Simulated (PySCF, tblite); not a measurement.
# C5H3AlBrF3: geometry, infrared bands and NMR shifts

Aim: predict the infrared bands and NMR shifts of C5H3AlBrF3 (`FC(F)=C(F)C#C[CH2][AlH][Br]`).

The runs use tblite 0.8.0 and PySCF 2.14.0, with density-fitted response routines of our own; the level of theory stands in each step. All values are computed, except where a source is named. Atoms count from 0, in the outputs and in this text.

## 1. The starting structure

13 atoms, charge 0, multiplicity 1; geometry from: force field or distance geometry start.

Bonds of the start (Å): F0–C1 1.36, C1–F2 1.38, C1–C3 1.33, C3–F4 1.34, C3–C5 1.44, C5–C6 1.21, C6–C7 1.47, C7–Al8 1.97, Al8–Br9 2.38, C7–H10 1.11, C7–H11 1.14, Al8–H12 1.61.

## 2. Relaxing the molecule with GFN2-xTB

Job settings and geometry (Å):

```
{"job": {"kind": "relax", "xc": "GFN2-xTB", "basis": "xTB"}, "charge": 0, "multiplicity": 1}
F     -4.400700     0.884200    -0.078500
C     -3.173600     0.325700     0.088400
F     -2.994000    -0.685700     1.006600
C     -2.148500     0.773700    -0.631100
F     -2.266000     1.761900    -1.528700
C     -0.875100     0.144600    -0.408000
C      0.209700    -0.369500    -0.222300
C      1.518100    -0.990300     0.024800
Al     3.027900     0.240700    -0.280300
Br     5.268300    -0.542600    -0.494800
H      1.530600    -1.428100     1.047300
H      1.531100    -1.879600    -0.680900
H      2.767800     1.765500    -0.721400
```

Command:

```
> OMP_NUM_THREADS=1 python probes_run.py task.json out
```

The driver reads the jobs from task.json and runs them one after another.

The program printed:

```text
step      E/eV     max force
  0    -858.05624    2.048
  1    -858.26951    1.222
  2    -858.41903    1.069
  3    -858.45612    0.667
  4    -858.49240    0.646
  5    -858.49874    1.628
  6    -858.51458    0.334
  7    -858.51800    0.198
  8    -858.52084    0.141
  9    -858.52263    0.140
 10    -858.52386    0.085
 11    -858.52448    0.069
 12    -858.52517    0.090
 13    -858.52610    0.124
 14    -858.52714    0.122
 15    -858.52788    0.065
 16    -858.52827    0.059
 17    -858.52859    0.063
 18    -858.52907    0.087
 19    -858.52962    0.077
 20    -858.53007    0.068
 21    -858.53039    0.049
 22    -858.53072    0.065
 23    -858.53115    0.080
 24    -858.53168    0.085
 25    -858.53215    0.059
 26    -858.53245    0.038
 27    -858.53267    0.036
 28    -858.53291    0.053
 29    -858.53317    0.062
 30    -858.53347    0.049
 31    -858.53383    0.054
 32    -858.53429    0.065
 33    -858.53490    0.090
 34    -858.53556    0.100
 35    -858.53612    0.081
 36    -858.53651    0.056
 37    -858.53678    0.050
 38    -858.53703    0.048
 39    -858.53727    0.039
 40    -858.53748    0.033
 41    -858.53763    0.032
 42    -858.53777    0.030
 43    -858.53792    0.029
 44    -858.53808    0.032
 45    -858.53825    0.030
 46    -858.53842    0.031
 47    -858.53855    0.030
 48    -858.53865    0.032
 49    -858.53877    0.032
 50    -858.53891    0.032
 51    -858.53907    0.035
 52    -858.53921    0.030
 53    -858.53934    0.030
 54    -858.53951    0.041
 55    -858.53980    0.045
 56    -858.54012    0.048
 57    -858.54036    0.044
 58    -858.54053    0.049
 59    -858.54072    0.051
 60    -858.54110    0.065
 61    -858.54183    0.099
 62    -858.54290    0.121
 63    -858.54389    0.116
 64    -858.54463    0.085
 65    -858.54499    0.070
 66    -858.54540    0.065
 67    -858.54573    0.048
 68    -858.54618    0.047
 69    -858.54636    0.047
 70    -858.54667    0.043
 71    -858.54705    0.040
 72    -858.54764    0.070
 73    -858.54816    0.062
 74    -858.54847    0.051
 75    -858.54863    0.029
 76    -858.54873    0.028
 77    -858.54880    0.024
 78    -858.54890    0.023
 79    -858.54903    0.029
 80    -858.54922    0.029
 81    -858.54942    0.032
 82    -858.54957    0.031
 83    -858.54968    0.027
 84    -858.54981    0.032
 85    -858.54999    0.041
 86    -858.55018    0.049
 87    -858.55031    0.023
 88    -858.55038    0.018
 89    -858.55044    0.024
 90    -858.55050    0.023
 91    -858.55056    0.019
 92    -858.55058    0.011
 93    -858.55060    0.010
```

Hardware: 1 thread of Intel Xeon at 2.50GHz, shared host.

Step by step: (not every step is listed)

```csv
step,energy from step 0 (eV),largest force (eV/Å)
0,0.0000,2.0479
1,-0.2133,1.2216
2,-0.3628,1.0687
3,-0.3999,0.6667
4,-0.4362,0.6464
5,-0.4425,1.6279
6,-0.4583,0.3338
7,-0.4618,0.1975
8,-0.4646,0.1407
16,-0.4720,0.0589
24,-0.4754,0.0853
32,-0.4781,0.0645
40,-0.4812,0.0330
48,-0.4824,0.0324
56,-0.4839,0.0476
64,-0.4884,0.0847
72,-0.4914,0.0703
80,-0.4930,0.0288
88,-0.4941,0.0185
89,-0.4942,0.0241
90,-0.4943,0.0228
91,-0.4943,0.0193
92,-0.4943,0.0112
93,-0.4944,0.0097
```

Distances of close pairs at the start and the end, largest changes first:

| bond | before (Å) | after (Å) | change (Å) |
| --- | --- | --- | --- |
| Al8–Br9 | 2.383 | 2.250 | -0.134 |
| Al8–H12 | 1.608 | 1.527 | -0.081 |
| C1–F2 | 1.378 | 1.328 | -0.049 |
| C7–Al8 | 1.972 | 2.016 | +0.044 |
| C7–H11 | 1.135 | 1.099 | -0.036 |
| F0–C1 | 1.359 | 1.324 | -0.035 |
| C6–C7 | 1.469 | 1.437 | -0.032 |
| C3–C5 | 1.438 | 1.407 | -0.031 |

The next job starts from the end point, and lists it.

## 3. Vibrational analysis with GFN2-xTB

Job settings and geometry (Å):

```
{"job": {"kind": "ir", "xc": "GFN2-xTB", "basis": "xTB"}, "charge": 0, "multiplicity": 1}
F     -4.224981     1.135716    -0.048901
C     -3.072067     0.505717     0.111773
F     -3.142280    -0.373412     1.105082
C     -1.963026     0.704169    -0.606343
F     -1.987194     1.614086    -1.602499
C     -0.752878     0.019503    -0.392074
C      0.281345    -0.587809    -0.242988
C      1.537271    -1.257191    -0.044235
Al     2.818593     0.265994    -0.363014
Br     5.062181     0.103261    -0.378315
H      1.563195    -1.695074     0.963305
H      1.633156    -2.090017    -0.755567
H      2.242297     1.655543    -0.625199
```

The program printed:

```text
mode    cm-1     km/mol
  1       4.3      1.46
  2      27.2      2.49
  3      31.9      2.36
  4      62.5      1.47
  5      98.8      2.43
  6     101.2      9.21
  7     198.1      4.24
  8     210.3      0.11
  9     277.1      3.86
 10     300.5     10.31
 11     366.7     12.91
 12     381.3      5.30
 13     421.5     26.94
 14     437.8      4.76
 15     445.7     20.59
 16     490.4      3.11
 17     506.1      2.07
 18     548.8    102.18
 19     609.3    132.03
 20     627.9    275.14
 21     666.1     30.89
 22     955.8    318.01
 23    1029.1      2.51
 24    1049.9    135.45
 25    1093.7    187.39
 26    1208.8    215.30
 27    1306.3     31.41
 28    1383.2      8.13
 29    1727.4    185.91
 30    1876.3    163.76
 31    2316.1    238.63
 32    2862.8      4.48
 33    2883.7     14.83
```

Hardware: 1 thread of Intel Xeon at 2.50GHz, shared host.

The strongest bands and the atoms that carry them (share of the mass-weighted mode):

```csv
cm⁻¹,km/mol,atoms
628,275.1,"Al8 46 %, C7 20 %, H12 18 %"
956,318.0,"C3 27 %, C7 24 %, F0 16 %"
1050,135.4,"H10 41 %, H11 30 %, C7 23 %"
1094,187.4,"C3 39 %, F4 20 %, C1 14 %"
1209,215.3,"C1 72 %, F2 15 %, F0 12 %"
1727,185.9,"C1 54 %, C3 43 %"
1876,163.8,H12 96 %
2316,238.6,"C5 50 %, C6 49 %"
```

## 4. Nuclear shieldings: PBE0/pcSseg-1

Same as in step 3 but for these lines:

```diff
@@ -1,2 +1,2 @@
-{"job": {"kind": "ir", "xc": "GFN2-xTB", "basis": "xTB"}, "charge": 0, "multiplicity": 1}
+{"job": {"kind": "nmr", "xc": "PBE0", "basis": "pcSseg-1"}, "charge": 0, "multiplicity": 1}
 F     -4.224981     1.135716    -0.048901
```

Method: GIAO PBE0/pcSseg-1 NMR shielding, non-relativistic, gas phase.

The program printed:

```text
coarse grid: 62904 points
cycle   1  E = -3307.0176692896  dE =  3.419e-01  |g| = 1.055e+00  |ddm| = 4.005e+00
cycle   2  E = -3306.8390217386  dE =  1.786e-01  |g| = 1.331e+00  |ddm| = 1.992e+00
cycle   3  E = -3307.1375819493  dE = -2.986e-01  |g| = 3.067e-01  |ddm| = 1.403e+00
cycle   4  E = -3307.1520574506  dE = -1.448e-02  |g| = 1.566e-01  |ddm| = 3.475e-01
cycle   5  E = -3307.1576265701  dE = -5.569e-03  |g| = 4.513e-02  |ddm| = 1.382e-01
cycle   6  E = -3307.1580233808  dE = -3.968e-04  |g| = 1.422e-02  |ddm| = 4.388e-02
cycle   7  E = -3307.1580671658  dE = -4.379e-05  |g| = 3.610e-03  |ddm| = 1.528e-02
cycle   8  E = -3307.1580696245  dE = -2.459e-06  |g| = 9.054e-04  |ddm| = 4.745e-03
final grid: 131936 points
cycle   9  E = -3307.1580024277  dE =  1.176e-07  |g| = 1.214e-03  |ddm| = 2.941e-03
cycle  10  E = -3307.1580019858  dE =  4.419e-07  |g| = 1.796e-03  |ddm| = 3.291e-03
cycle  11  E = -3307.1580027681  dE = -7.823e-07  |g| = 3.065e-04  |ddm| = 1.981e-03
cycle  12  E = -3307.1580027903  dE = -2.222e-08  |g| = 5.633e-05  |ddm| = 2.530e-04
cycle  13  E = -3307.1580027910  dE = -7.153e-10  |g| = 7.352e-06  |ddm| = 4.861e-05
converged SCF energy = -3307.1580027910

GIAO shielding tensors (ppm)
atom      isotropic    diamagn.    paramagn.     s11        s22        s33       span
  0 F      258.954     468.872    -209.918    218.926    274.065    283.872     64.946
  1 C       11.735     252.645    -240.911    -52.111     30.467     56.849    108.960
  2 F      283.788     476.734    -192.946    255.565    277.848    317.952     62.388
  3 C       62.090     250.287    -188.197     17.692     75.920     92.657     74.966
  4 F      357.056     471.864    -114.808    318.441    371.097    381.631     63.191
  5 C      114.238     261.210    -146.972     25.067     38.427    279.220    254.153
  6 C       72.283     263.482    -191.199     -5.518     22.696    199.670    205.188
  7 C      179.204     255.651     -76.448    170.884    176.708    190.018     19.134
  8 Al     321.351     792.732    -471.381    278.936    336.843    348.275     69.339
  9 Br    2471.317    3123.472    -652.155   2038.024   2618.729   2757.198    719.174
 10 H       29.437      29.770      -0.333     24.071     28.575     35.666     11.595
 11 H       29.449      28.464       0.985     24.029     28.514     35.805     11.775
 12 H       26.325      28.281      -1.956     21.919     25.783     31.273      9.354
```

Run time: 2.7 min. Hardware: 1 thread of Intel Xeon at 2.50GHz, shared host; peak memory 0.89 GiB.

Shifts follow as δ = σ(reference) − σ, with reference shieldings (ppm) from runs at the same level and on the same kind of geometry: ¹H TMS 31.72, ¹³C TMS 186.9, ¹⁹F CFCl3 170.9, ²⁷Al AlH4- 490.0, ⁷⁹Br HBr 2622. The references are single molecules in the gas phase, so shifts against H2O, NH3, PH3, H3PO4 or CFCl3 are not on the usual liquid scales and can be off by tens of ppm. Shifts against hydride references such as AlH4− lie on their own scale. Atoms listed in one row are averaged.

```csv
atoms,environment,σ (ppm),δ (ppm)
C1,fully substituted alkene carbon,11.7,175.2
C3,fully substituted alkene carbon,62.1,124.8
C6,alkyne carbon,72.3,114.6
C5,alkyne carbon,114.2,72.7
C7,propargylic sp3 CH2 bonded to Al,179.2,7.7
H12,"hydrogen on an aluminium bonded to C, Br",26.32,5.39
"H10, H11",hydrogen on a propargylic sp3 CH2 bonded to Al,29.44,2.27
F0,vinylic fluorine,259.0,-88.0
F2,vinylic fluorine,283.8,-112.8
F4,vinylic fluorine,357.1,-186.1
Al8,"aluminium bonded to C, Br, H",321.4,168.6
Br9,bromine bonded to Al,2471,151
```

The run also stored atomic charges by several schemes (e):

```
atoms  Mulliken    IAO  Hirshfeld  ESP fit
   F0     -0.23  -0.22      -0.06    -0.11
   C1      0.54   0.52       0.16     0.28
   F2     -0.23  -0.23      -0.06    -0.12
   C3      0.03   0.18       0.04     0.21
   F4     -0.26  -0.26      -0.08    -0.14
   C5     -0.02  -0.11      -0.09    -0.43
   C6      0.00   0.00      -0.03     0.31
   C7     -0.58  -0.62      -0.19    -0.59
  Al8      0.93   0.86       0.52     0.77
  Br9     -0.37  -0.28      -0.17    -0.28
```

Mayer bond orders: F0–C1 1.01, C1–F2 1.04, C1–C3 1.70, C3–F4 0.94, C3–C5 1.08, C5–C6 2.34, C6–C7 1.09, C7–Al8 0.79, Al8–Br9 1.01.

## 5. What came out

| quantity | value |
| --- | --- |
| strongest single infrared mode (GFN2-xTB) | 956 cm⁻¹, 318 km/mol |
| zero-point energy (GFN2-xTB) | 37.9 kcal/mol |
| ¹³C shifts against TMS (PBE0/pcSseg-1) | 175.2, 124.8, 114.6, 72.7, 7.7 ppm |
| ¹H shifts against TMS (PBE0/pcSseg-1, means over atoms taken as alike) | 5.39, 2.27 ppm |
| ¹⁹F shifts against CFCl3 (PBE0/pcSseg-1) | -88.0, -112.8, -186.1 ppm |
| ²⁷Al shifts against AlH4- (PBE0/pcSseg-1) | 168.6 ppm |
| ⁷⁹Br shifts against HBr (PBE0/pcSseg-1) | 151 ppm |

**Reading.** The optimisation took 93 steps and gained 0.494 eV; among the close pairs (by a distance rule), Al8–Br9 changed most, from 2.383 to 2.250 Å. All 33 modes are real, so the xTB geometry is a minimum. The strongest single mode, at 956 cm⁻¹, is spread over many atoms; the largest shares are those of C3, C7. GFN2-xTB is a fitted tight-binding method: band positions and strengths are rough. Its intensities can rank the bands wrongly. At PBE0/pcSseg-1: The largest span, 719 ppm, is at Br9, where the paramagnetic term is -652 ppm. Spin-orbit coupling is left out, which matters for shieldings and couplings at and beside the heavy atoms.
